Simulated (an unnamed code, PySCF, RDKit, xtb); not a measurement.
# C2HNaO: from the formula to a structure

Task: start from the formula C2HNaO, draw up candidate structures, narrow them down in stages, and characterise the one that lies lowest at 298.15 K.

Plan: many cheap relaxations first (GFN2-xTB), then density-functional screening, relaxation at BLYP-D3(BJ)/def2-SVP, vibrations and a final energy. The numbers are computed, not measured.

4 further runs of the same task are left out: 4 set aside as unsound or not needed.

## Step 1: Drawing up candidates

All bonding patterns within simple valence rules are listed by program: one Lewis structure each, at most two rings and one unusual centre or charged pair. O–O, O–halogen and N–halogen bonds and N–N–N chains are not drawn. That gives 19 candidates.

c078 O=C=[CH][Na]; c082 [CH][C](=O)[Na] (triplet); c119 [Na][C]1=CO1; c125 O[C]1=[C+][Na-]1; c191 O=[C]1[CH+][Na-]1; c258 O=C[C][Na] (triplet); c416 C#C[O][Na]; c565 [Na][C@@H]1[C]O1 (triplet); c582 OC#[C][Na]; c658 [C]=[C](O)[Na]; c700 [Na][C@@H]1[C]O1; c718 O=C[C][Na]; c723 O1[C+]2[Na-][C@H]12; c927 [C]=[C](O)[Na] (triplet); c950 [C]=C[O][Na] (triplet); c954 [C]=C[O][Na]; c974 [CH][C](=O)[Na]; c993 C1=[C]2[Na-][O+]12; c997 [C+]1=C[O][Na-]1.

Candidates are built by distance geometry, with a force field where one applies, in up to four conformers (letters a to d). 10 starts with atoms placed at random are added, to find patterns that the rules miss.

**Question.** With final energies at CCSD(T)/def2-TZVPP, which structure will this search put lowest in free energy, and by what margin?

| quantity | value |
| --- | --- |
| lowest structure found | O=C=[CH][Na], singlet, Cs |
| next finalist | C#C[O][Na], singlet, 6.8 kcal/mol higher in G |
| share at equilibrium, among the finalists | 100.0 % |
| harmonic wavenumbers, lowest and highest (BLYP-D3(BJ)/def2-SVP) | 76 and 3168 cm⁻¹ |
| rotational constants, same geometry | 0.7363, 0.1066, 0.09311 cm⁻¹ |
| dipole moment (PBE0/def2-TZVPD) | 8.90 D |
| HOMO energy (PBE0/def2-TZVPD) | -5.04 eV |
| LUMO energy (PBE0/def2-TZVPD) | -1.68 eV |
| HOMO–LUMO gap (PBE0/def2-TZVPD) | 3.36 eV |
| lowest excitation (TD-PBE0/def2-SVPD) | 2.38 eV (f = 0.008) |
| strongest of the states computed, same level | 3.67 eV (f = 0.101) |
| lowest triplet excitation, same level, Tamm-Dancoff | 2.31 eV |
| vertical ionisation energy | 7.26 eV |
| vertical electron affinity | 0.75 eV |
| vertical triplet less singlet | +2.79 eV |

The search ends on `O=C=[CH][Na]`. Among the finalists first place is clear (6.8 kcal/mol); structures outside the list aren't covered. BLYP-D3(BJ)/def2-SVP, HF/def2-TZVPP and MP2/def2-TZVPP already put its bonding pattern lowest among the structures in one piece. The search is not exhaustive (a finite list of starts, one conformer a finalist), so a lower isomer can't be ruled out. Bonds to the alkali or alkaline-earth atom are largely ionic, and its place along soft bends is ill-defined. The lowest isomer need not be the one that is made and kept in a bottle, which depends on barriers.
